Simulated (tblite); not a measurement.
# A workflow on C2H5Al2FO (SMILES C=[C](F)[Al]([OH])[AlH2])

Aim: the energy (GFN1-xTB), then a single-point energy (GFN1-xTB), then the energy (GFN1-xTB) of C2H5Al2FO. The setting varied is the electronic temperature. Input form: a Python script.

The calculation is run with tblite 0.8.0.

8 further runs of the same task are left out: 1 that didn't finish, 7 set aside as unsound or not needed.

## Step 1: Starting point

C2H5Al2FO: 11 atoms, total charge 0, spin state singlet. As SMILES, `C=[C](F)[Al]([OH])[AlH2]`. Geometry: a rough force-field guess. This is one conformer, not always the lowest.

Bond lengths: C1–C2 1.401 Å, C2–F3 1.380 Å, C2–Al4 1.946 Å, Al4–O5 1.885 Å, Al4–Al6 2.470 Å, C1–H7 1.074 Å, C1–H8 1.056 Å, O5–H9 0.986 Å, Al6–H10 1.615 Å, Al6–H11 1.606 Å. Some angles: C1–C2–F3 120.4°, C1–C2–Al4 120.5°, F3–C2–Al4 119.1°, C2–Al4–O5 118.2°, C2–Al4–Al6 122.8°, O5–Al4–Al6 118.8°, C2–C1–H7 118.3°, C2–C1–H8 118.4°, Al4–O5–H9 105.6°, Al4–Al6–H10 119.0°.

## Step 2: The energy at GFN1-xTB (electronic temperature 50 K) (run 1)

The input, start.xyz:

```xyz
11

C      1.352600    -1.384000    -0.972300
C      0.277600    -0.591000    -1.394500
F     -0.164600    -0.652100    -2.699800
Al    -0.585200     0.640700    -0.159900
O     -2.062000     1.634900    -0.779700
Al     0.045100     0.806500     2.222400
H      1.677000    -1.299900     0.048000
H      1.844800    -1.984500    -1.688300
H     -2.856200     1.089500    -0.571000
H      1.268400    -0.092300     2.774400
H     -0.732200     1.775200     3.241300
```

The input, run.py:

```python
# GFN1-xTB single point
import json
import numpy as np
from tblite.interface import Calculator
from tblite.interface import symbols_to_numbers

symbols = list(map(str, np.loadtxt("start.xyz", skiprows=2, usecols=0, dtype=str, ndmin=1)))
numbers = np.array(symbols_to_numbers(symbols))
positions = np.loadtxt("start.xyz", skiprows=2, usecols=(1, 2, 3), ndmin=2) / 0.52917721

calculator = Calculator("GFN1-xTB", numbers, positions, charge=0, uhf=0)
calculator.set("temperature", 50 * 3.166811563e-6)  # kelvin to hartree
res = calculator.singlepoint()

print(f"Total energy: {res.get('energy') * 2625.4996:.8f} kJ/mol")
eps = np.atleast_2d(res.get("orbital-energies")) * 27.211386
occ = np.atleast_2d(res.get("orbital-occupations"))
filled = occ.sum(axis=0) if eps.shape[0] == 1 else occ[0]
homo = np.nonzero(filled > 0.5)[0].max()
print(f"HOMO {eps[0, homo]:.4f} eV")
if homo + 1 < eps.shape[1]:
    print(f"LUMO {eps[0, homo + 1]:.4f} eV, gap {eps[0, homo + 1] - eps[0, homo]:.4f} eV")
mu = res.get("dipole") * 2.541746
print(f"dipole: {np.linalg.norm(mu):.4f} D, components " + " ".join(f"{c:.4f}" for c in mu))
q = res.get("charges")
print("Charges:", " ".join(f"{s}{i + 1}={c:+.4f}" for i, (s, c) in enumerate(zip(symbols, q))))
out = {k: np.asarray(res.get(k)).tolist() for k in ("energy", "gradient", "charges", "dipole", "orbital-energies", "orbital-occupations")}
out.update(symbols=symbols, positions=(positions * 0.529177210903).tolist())
json.dump(out, open("results.json", "w"))
```

On the command line:

```console
$ python run.py
```

Output:

```text
------------------------------------------------------------
  cycle        total energy    energy error   density error
------------------------------------------------------------
      1     -19.14927409629  -1.9258790E+01   5.4655210E-01
      2     -19.30560095168  -1.5632686E-01   2.8944849E-01
      3     -19.30876323395  -3.1622823E-03   8.4756721E-02
      4     -19.31216874190  -3.4055080E-03   3.2933229E-02
      5     -19.31497055393  -2.8018120E-03   6.9992064E-03
      6     -19.31508555107  -1.1499714E-04   2.1488865E-03
      7     -19.31509100341  -5.4523411E-06   4.1535647E-04
      8     -19.31509120894  -2.0552445E-07   6.8410998E-05
      9     -19.31509121557  -6.6346466E-09   2.6871945E-05
     10     -19.31509121541   1.6386181E-10   1.3618197E-05
------------------------------------------------------------

 total:                                   0.007 sec
Total energy: -50711.76426002 kJ/mol
HOMO -10.7170 eV
LUMO -7.4335 eV, gap 3.2836 eV
dipole: 4.0522 D, components 0.8110 -2.2322 3.2833
Charges: C1=-0.1184 C2=+0.1185 F3=-0.2354 Al4=+0.3532 O5=-0.6391 Al6=+0.3609 H7=+0.0444 H8=+0.0597 H9=+0.3390 H10=-0.1506 H11=-0.1322
```

Run time: 0.16 s. Hardware: 1 thread of Arm Neoverse V1, shared host.

## Step 3: The energy at GFN1-xTB (run 2)

The input, molecule.xyz:

```xyz
11

C      1.352600    -1.384000    -0.972300
C      0.277600    -0.591000    -1.394500
F     -0.164600    -0.652100    -2.699800
Al    -0.585200     0.640700    -0.159900
O     -2.062000     1.634900    -0.779700
Al     0.045100     0.806500     2.222400
H      1.677000    -1.299900     0.048000
H      1.844800    -1.984500    -1.688300
H     -2.856200     1.089500    -0.571000
H      1.268400    -0.092300     2.774400
H     -0.732200     1.775200     3.241300
```

The input, calc.py:

```python
"""GFN1-xTB single point"""
import json
import numpy as np
from tblite.interface import Calculator
from tblite.interface import symbols_to_numbers

symbols = list(map(str, np.loadtxt("molecule.xyz", skiprows=2, usecols=0, dtype=str, ndmin=1)))
numbers = np.array(symbols_to_numbers(symbols))
positions = np.loadtxt("molecule.xyz", skiprows=2, usecols=(1, 2, 3), ndmin=2) / 0.52917721

calc = Calculator("GFN1-xTB", numbers, positions, charge=0, uhf=0)
calc.set("temperature", 300 * 3.166811563e-6)  # kB T in hartree
result = calc.singlepoint()

print(f"Total energy: {result.get('energy'):.8f} Eh")
eps = np.atleast_2d(result.get("orbital-energies")) * 27.211386
occ = np.atleast_2d(result.get("orbital-occupations"))
filled = occ.sum(axis=0) if eps.shape[0] == 1 else occ[0]
homo = np.nonzero(filled > 0.5)[0].max()
print("  MO   occupation   energy/eV")
for i in range(max(0, homo - 4), min(eps.shape[1], homo + 5)):
    print(f"{i + 1:4d} {filled[i]:10.4f} {eps[0, i]:12.4f}")
mu = result.get("dipole") * 2.541746
print(f"|mu|: {np.linalg.norm(mu):.4f} D, components " + " ".join(f"{c:.4f}" for c in mu))
q = result.get("charges")
print("Charges:", " ".join(f"{s}{i + 1}={c:+.4f}" for i, (s, c) in enumerate(zip(symbols, q))))
out = {k: np.asarray(result.get(k)).tolist() for k in ("energy", "gradient", "charges", "dipole", "orbital-energies", "orbital-occupations")}
out.update(symbols=symbols, positions=(positions * 0.529177210903).tolist())
json.dump(out, open("results.json", "w"))
```

On the command line:

```console
$ python calc.py
```

Output:

```text
------------------------------------------------------------
  cycle        total energy    energy error   density error
------------------------------------------------------------
      1     -19.14927409629  -1.9258790E+01   5.4655210E-01
      2     -19.30560095168  -1.5632686E-01   2.8944849E-01
      3     -19.30876323395  -3.1622823E-03   8.4756721E-02
      4     -19.31216874190  -3.4055080E-03   3.2933229E-02
      5     -19.31497055393  -2.8018120E-03   6.9992064E-03
      6     -19.31508555107  -1.1499714E-04   2.1488865E-03
      7     -19.31509100341  -5.4523411E-06   4.1535647E-04
      8     -19.31509120894  -2.0552445E-07   6.8410998E-05
      9     -19.31509121557  -6.6346466E-09   2.6871945E-05
     10     -19.31509121541   1.6386181E-10   1.3618197E-05
------------------------------------------------------------

 total:                                   0.006 sec
Total energy: -19.31509122 Eh
  MO   occupation   energy/eV
  12     2.0000     -13.1069
  13     2.0000     -12.7127
  14     2.0000     -12.4663
  15     2.0000     -11.8608
  16     2.0000     -10.7170
  17     0.0000      -7.4335
  18     0.0000      -6.9670
  19     0.0000      -6.1413
  20     0.0000      -4.3641
|mu|: 4.0522 D, components 0.8110 -2.2322 3.2833
Charges: C1=-0.1184 C2=+0.1185 F3=-0.2354 Al4=+0.3532 O5=-0.6391 Al6=+0.3609 H7=+0.0444 H8=+0.0597 H9=+0.3390 H10=-0.1506 H11=-0.1322
```

Run time: 0.16 s. Hardware: 1 thread of Arm Neoverse V1, shared host.

## Step 4: The energy at GFN1-xTB (electronic temperature 1000 K) (run 3)

The input, input.xyz:

```xyz
11
start geometry
C      1.352600    -1.384000    -0.972300
C      0.277600    -0.591000    -1.394500
F     -0.164600    -0.652100    -2.699800
Al    -0.585200     0.640700    -0.159900
O     -2.062000     1.634900    -0.779700
Al     0.045100     0.806500     2.222400
H      1.677000    -1.299900     0.048000
H      1.844800    -1.984500    -1.688300
H     -2.856200     1.089500    -0.571000
H      1.268400    -0.092300     2.774400
H     -0.732200     1.775200     3.241300
```

The input, calc.py:

```python
"""GFN1-xTB single point"""
import json
import numpy as np
from tblite.interface import Calculator
from tblite.interface import symbols_to_numbers

symbols = list(map(str, np.loadtxt("input.xyz", skiprows=2, usecols=0, dtype=str, ndmin=1)))
numbers = np.array(symbols_to_numbers(symbols))
positions = np.loadtxt("input.xyz", skiprows=2, usecols=(1, 2, 3), ndmin=2) / 0.529177210903

calc = Calculator("GFN1-xTB", numbers, positions, charge=0, uhf=0)
calc.set("temperature", 1000 * 3.166811563e-6)  # kB T in hartree
result = calc.singlepoint()

print(f"Total energy: {result.get('energy') * 2625.4996:.8f} kJ/mol")
eps = np.atleast_2d(result.get("orbital-energies")) * 27.211386
occ = np.atleast_2d(result.get("orbital-occupations"))
filled = occ.sum(axis=0) if eps.shape[0] == 1 else occ[0]
homo = np.nonzero(filled > 0.5)[0].max()
print(f"HOMO {eps[0, homo]:.4f} eV")
if homo + 1 < eps.shape[1]:
    print(f"LUMO {eps[0, homo + 1]:.4f} eV, gap {eps[0, homo + 1] - eps[0, homo]:.4f} eV")
mu = result.get("dipole") * 2.541746
print(f"dipole: {np.linalg.norm(mu):.4f} D, components " + " ".join(f"{c:.4f}" for c in mu))
q = result.get("charges")
print("Charges:", " ".join(f"{s}{i + 1}={c:+.4f}" for i, (s, c) in enumerate(zip(symbols, q))))
out = {k: np.asarray(result.get(k)).tolist() for k in ("energy", "gradient", "charges", "dipole", "orbital-energies", "orbital-occupations")}
out.update(symbols=symbols, positions=(positions * 0.529177210903).tolist())
json.dump(out, open("results.json", "w"))
```

On the command line:

```console
$ python calc.py
```

Output:

```text
------------------------------------------------------------
  cycle        total energy    energy error   density error
------------------------------------------------------------
      1     -19.14927409746  -1.9258790E+01   5.4655210E-01
      2     -19.30560095208  -1.5632685E-01   2.8944849E-01
      3     -19.30876323427  -3.1622822E-03   8.4756721E-02
      4     -19.31216874237  -3.4055081E-03   3.2933230E-02
      5     -19.31497055437  -2.8018120E-03   6.9992065E-03
      6     -19.31508555152  -1.1499715E-04   2.1488864E-03
      7     -19.31509100386  -5.4523408E-06   4.1535647E-04
      8     -19.31509120939  -2.0552443E-07   6.8411017E-05
      9     -19.31509121602  -6.6346431E-09   2.6871945E-05
     10     -19.31509121586   1.6386892E-10   1.3618189E-05
------------------------------------------------------------

 total:                                   0.007 sec
Total energy: -50711.76426120 kJ/mol
HOMO -10.7170 eV
LUMO -7.4335 eV, gap 3.2836 eV
dipole: 4.0522 D, components 0.8110 -2.2322 3.2833
Charges: C1=-0.1184 C2=+0.1185 F3=-0.2354 Al4=+0.3532 O5=-0.6391 Al6=+0.3609 H7=+0.0444 H8=+0.0597 H9=+0.3390 H10=-0.1506 H11=-0.1322
```

Wall time 0.16 s (1 thread of Arm Neoverse V1, shared host).

## Step 5: Summary of results

```
                                 quantity         value
            run 1, GFN1-xTB: total energy  -19.31509 Eh
           run 1, GFN1-xTB: dipole moment        4.05 D
             run 1, GFN1-xTB: HOMO energy     -10.72 eV
             run 1, GFN1-xTB: LUMO energy      -7.43 eV
           run 1, GFN1-xTB: HOMO–LUMO gap       3.28 eV
run 1, GFN1-xTB: largest force on an atom    4.321 eV/Å
```

**Reading.** Mulliken charges (run 1, GFN1-xTB) run from -0.64 on O5 to +0.36 on Al6. The largest force (run 3, GFN1-xTB) is 4.32 eV/Å: the shape isn't a stationary point for this species at this level. The largest force (run 2, GFN1-xTB) is 4.32 eV/Å: the shape isn't a stationary point for this species at this level. The largest force (run 1, GFN1-xTB) is 4.32 eV/Å: the shape isn't a stationary point for this species at this level. Mulliken charges (run 3, GFN1-xTB) run from -0.64 on O5 to +0.36 on Al6.
